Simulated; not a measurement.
# TiCl4 in a box, Cl2 in a box: relaxing the atoms, part 2 of 2

The task, for TiCl4 in a box, Cl2 in a box: 2 runs in a chain (relaxing the atoms).

DFT PBE+U+D3(BJ), scalar-relativistic, plane waves, PAW, and further levels as typed in the inputs. The steps go on from the part before.

### Step 3. Relaxing the atoms: Cl2 in a box, PBE+D3(BJ)

File input.yaml:

```yaml
crystal:
  lattice:
    - [12.0, 0.0, 0.0]
    - [0.0, 12.0, 0.0]
    - [0.0, 0.0, 12.0]
  atoms:
    - { symbol: Cl, position: [0.5, 0.5, 0.41708333] }
    - { symbol: Cl, position: [0.5, 0.5, 0.58291667] }
scf:
  occupations: { method: gaussian, width: 0.03 }
output:
  forces: true
  stress: false
  eigenvalues: true
hamiltonian:
  xc: pbe
  dispersion: d3bj
kpoints:
  mp_grid: { grid: [1, 1, 1] }
relax:
  f_tol: 0.01
```

Started as:

```bash
> dft run input.yaml --threads 8 --pin off --max-ram 24576MiB --backend cpu --events-out ev --progress --plain --runs-dir out
```

Standard output:

```text
Warning: RAYON_NUM_THREADS=8 ignored (pool sized by the plan → 8); use --threads N
Engine: dft, x86_64-unknown-linux-gnu
Pseudopotentials: kind: paw
Pseudopotential: Cl, paw, valence charge 7, recommended cutoff 420 eV (normal), Cl.paw
Functional definition: PBE
  parameter kappa = 0.804
  parameter beta = 0.06672455060314922
  exchange = pbe_x(kappa = kappa, mu = beta*pi^2/3)
  correlation = pbe_c(beta = beta)
Crystal: 2 atoms, lattice volume = 1728.000 Å³
Basis set: ecut = 420 eV, 33833 PW (Γ), exchange–correlation on 162×162×162 points (8 copies of the dense FFT grid, shifted against one another)
Bands: 11, of which v1, the nominal top of the filled ones, is band 7 counted from 1 (6 counted from 0)
Symmetry: 16 space group operations
Space group: P4/mmm (ITA 123), of the structure as read, at distance tolerance 1.2e-4 Å
k-points: 1
Non-local potential: Cl, projectors of the file, l = 0: 2, l = 1: 2, l = 2: 2
PAW form: soft (Blöchl's): semilocal exchange-correlation on the pseudo side does not see the compensation charge
PAW one-centre angular grid: Cl, 110 points (default); XC on 64 Gauss nodes
Initial density: superposition of atomic densities (neutral atoms: chi_scale 0, normalization atom), corrected by the library's trained network
Initial wavefunctions: pseudopotential atomic-orbital guess
Functional: x = pbe(κ = 0.804, μ = 0.2195149727645171), c = pbe(β = 0.06672455060314922)
SCF iter   1: F=—  HF=-2158.914504 eV  |F-HF|=—  |Δ(HF+E_count)|=         —  Δρ=2.15e-4  dr2=1.74e-4  ethr=1.77e-3  ⟨swp⟩=8.0  Hψ=85  notcnv=0
preconditioner: auto → Resta (q_TF=auto, 1.223 Å⁻¹)  ε∞=1.1  [insulator: Δε(μ)=3.031 eV  Ē_g=8.352 eV  σ=0.030 eV  W_gap=1.00  n_scr=56 (ndim 8)  ℏωp=2.8 eV  f_vac=0.918  D(μ)=0.00/eV (n_scr^D=0)  ε∞_Penn≈1.1  vacuum switching on, ρ_ref=5.1e-3 e/Å³]
SCF iter   2: F=—  HF=-2158.914761 eV  |F-HF|=—  |Δ(HF+E_count)|=   2.57e-4  Δρ=1.14e-4  dr2=4.50e-5  ethr=1.24e-6  ⟨swp⟩=3.0  Hψ=31  notcnv=0
SCF iter   3: F=—  HF=-2158.914947 eV  |F-HF|=—  |Δ(HF+E_count)|=   1.86e-4  Δρ=2.27e-5  dr2=9.99e-6  ethr=3.22e-7  ⟨swp⟩=4.0  Hψ=24  notcnv=0
iter 4 did not close the SCF: its close was put off for the readings that it lacked (scf_convergence_deferred on its scf_iter line)
SCF iter   4: F=-2158.914947 eV  HF=-2158.914947 eV  |F-HF|=5.14e-7  |Δ(HF+E_count)|=   1.11e-7  Δρ=6.11e-6  dr2=2.48e-7  ethr=7.14e-8  ⟨swp⟩=2.0  Hψ=16  notcnv=0
iter 5 did not close the SCF: its close was put off for the readings that it lacked (scf_convergence_deferred on its scf_iter line)
SCF iter   5: F=-2158.914947 eV  HF=-2158.914947 eV  |F-HF|=5.62e-8  |Δ(HF+E_count)|=   4.90e-7  Δρ=2.55e-6  dr2=5.62e-8  ethr=1.77e-9  ⟨swp⟩=2.0  Hψ=19  notcnv=0
SCF iter   6: F=-2158.914947 eV  HF=-2158.914947 eV  |F-HF|=6.73e-11  |Δ(HF+E_count)|=   6.86e-8  Δρ=2.60e-7  dr2=8.04e-10  ethr=4.01e-10  ⟨swp⟩=11.0  Hψ=66  notcnv=0
SCF 1 converged in 6 iterations: F = -2158.914947 eV  dr2 = 8.04e-10
relax step   1: F+E_penalty+E_count = -2158.91494733 eV  Δ(F+E_penalty+E_count) = +0.000e0 eV  max|allowed force component| = 2.699e-1 eV/Å  Δτ_max = 0.0000 Å  (6 SCF iters, dr2 threshold 2.50e-6 eV, accepted)
Initial density: handed on by an earlier stage of this run
Initial wavefunctions: those handed on with the density
iter 1 solved again at ethr=2.18e-6 eV; its pass at ethr=3.10e-3 eV (dr2=3.05e-4 eV) is discarded
SCF iter   1: F=—  HF=-2158.916916 eV  |F-HF|=—  |Δ(HF+E_count)|=         —  Δρ=2.07e-4  dr2=3.76e-4  ethr=2.18e-6  ⟨swp⟩=4.0  Hψ=58  notcnv=0
preconditioner: auto → Resta (q_TF=auto, 1.223 Å⁻¹)  ε∞=1.1  [insulator: Δε(μ)=2.958 eV  Ē_g=8.324 eV  σ=0.030 eV  W_gap=1.00  n_scr=56 (ndim 8)  ℏωp=2.8 eV  f_vac=0.919  D(μ)=0.00/eV (n_scr^D=0)  ε∞_Penn≈1.1  vacuum switching on, ρ_ref=5.0e-3 e/Å³]
SCF iter   2: F=—  HF=-2158.916790 eV  |F-HF|=—  |Δ(HF+E_count)|=   1.25e-4  Δρ=7.18e-5  dr2=4.39e-5  ethr=2.18e-6  ⟨swp⟩=2.0  Hψ=16  notcnv=0
SCF iter   3: F=—  HF=-2158.916782 eV  |F-HF|=—  |Δ(HF+E_count)|=   7.86e-6  Δρ=3.61e-5  dr2=7.40e-6  ethr=3.14e-7  ⟨swp⟩=2.0  Hψ=16  notcnv=0
SCF iter   4: F=-2158.916782 eV  HF=-2158.916782 eV  |F-HF|=2.01e-8  |Δ(HF+E_count)|=   7.67e-7  Δρ=2.08e-6  dr2=2.95e-8  ethr=3.25e-8  ⟨swp⟩=13.0  Hψ=66  notcnv=0
SCF 2 converged in 4 iterations: F = -2158.916782 eV  dr2 = 2.95e-8
relax step   2: F+E_penalty+E_count = -2158.91678153 eV  Δ(F+E_penalty+E_count) = -1.834e-3 eV  max|allowed force component| = 2.151e-2 eV/Å  Δτ_max = 0.0063 Å  (4 SCF iters, dr2 threshold 4.55e-6 eV, accepted)
SCF iter   1: F=—  HF=-2158.916820 eV  |F-HF|=—  |Δ(HF+E_count)|=         —  Δρ=1.88e-5  dr2=2.97e-6  ethr=2.12e-7  ⟨swp⟩=2.0  Hψ=32  notcnv=0
preconditioner: auto → Resta (q_TF=auto, 1.223 Å⁻¹)  ε∞=1.1  [insulator: Δε(μ)=2.949 eV  Ē_g=8.329 eV  σ=0.030 eV  W_gap=1.00  n_scr=56 (ndim 8)  ℏωp=2.8 eV  f_vac=0.919  D(μ)=0.00/eV (n_scr^D=0)  ε∞_Penn≈1.1  vacuum switching on, ρ_ref=5.0e-3 e/Å³]
SCF iter   2: F=—  HF=-2158.916794 eV  |F-HF|=—  |Δ(HF+E_count)|=   2.61e-5  Δρ=7.04e-6  dr2=3.66e-7  ethr=2.12e-8  ⟨swp⟩=2.0  Hψ=24  notcnv=0
SCF iter   3: F=-2158.916794 eV  HF=-2158.916794 eV  |F-HF|=2.56e-9  |Δ(HF+E_count)|=   1.61e-8  Δρ=3.31e-6  dr2=6.17e-8  ethr=7.14e-10  ⟨swp⟩=7.0  Hψ=55  notcnv=0
SCF 3 converged in 3 iterations: F = -2158.916794 eV  dr2 = 6.17e-8
relax step   3: F+E_penalty+E_count = -2158.91679386 eV  Δ(F+E_penalty+E_count) = -1.233e-5 eV  max|allowed force component| = 3.751e-4 eV/Å  Δτ_max = 0.0006 Å  (3 SCF iters, accepted)
SCF converged after 3 iterations
Free energy (F): -2158.916794 eV
Harris-Foulkes:  -2158.916794 eV  (|F-HF|=2.56e-9)
Internal energy: -2158.916794 eV  (E = F + TS)
E sigma→0 (E₀):  -2158.916794 eV
Fermi energy:    -5.599752 eV
--- Per-component energies (eV) ---
  E_band       = -175.124423
  E_kinetic    = 319.082519
  E_local      = -1737.292712  (includes V_loc(G=0)·N_el)
  E_nonlocal   = 57.294998
  E_hartree    = 709.893198
  E_xc         = -211.832446
  E_vxc        = -240.731201  (∫ρ·V_xc dr)
  E_paw        = -1318.071673  (= ΣΔE_a)
  E_vpaw       = 6.734648  (= ΣTr[D̂ρ^β])
  E_aug_tail   = 0.000183  (compensation charges beyond the density's cutoff)
  E_ewald      = 22.037620
  E_disp       = -0.028481  (pairwise vdW)
  E_smearing   = -0.000000  (= −TS)
  E_closure    = -0.000000  (closes the sum)
  Σ components = -2158.916794   (vs F -2158.916794, Δ=0.00e0)
--- Forces (eV/Å), atoms counted from 1 ---
  atom   1  Cl     0.00000000    -0.00000000    -0.00037511
  atom   2  Cl     0.00000000    -0.00000000     0.00037511
  max |Σ_I F_I| component: 1.55e-25 eV/Å
--- Band table (eV) ---
  k-point 0: bands = ["-23.2495", "-19.0766", "-11.7154", "-9.6860", "-9.6860", "-7.0744", "-7.0744", "-4.1253", "-0.2988", "0.7291", "0.8262"]
--- Relaxed structure (3 steps of the walk, 3 accepted, 0 SCFs on fresh bases) ---
  F+E_penalty+E_count = -2158.91679386 eV   max|allowed force component| = 3.751e-4 eV/Å
  atoms:
    - { symbol: Cl, position: [0.5, 0.5, 0.4165075083900287] }
    - { symbol: Cl, position: [0.5, 0.5, 0.5834924916099713] }
```

Wall time 7.3 s (8 threads of Intel Xeon at 2.50GHz (Skylake/Cascade Lake), shared host); peak memory 0.87 GiB.

Relaxation path:

```
step  energy from step 1 (eV/cell)  largest force component (eV/Å)
   1                        0.0000                          0.2699
   2                       -0.0018                          0.0215
   3                       -0.0018                          0.0004
```

Step 1 is the start.

### Step 4. The runs side by side

The summary covers parts 1 to 2.

```
step          system                      level  energy (eV)  gap on the mesh (eV)   time
   2  TiCl4 in a box  PBE+U+D3(BJ) (U: Ti 4 eV)    -6822.234                  3.82   15 s
   3    Cl2 in a box                 PBE+D3(BJ)    -2158.917                  2.95  7.3 s
```

Totals of different systems or levels have different zeros; only balanced differences at one level mean anything.

**Reading.** The rows set the runs side by side; convergence of the settings was not tested in this session.
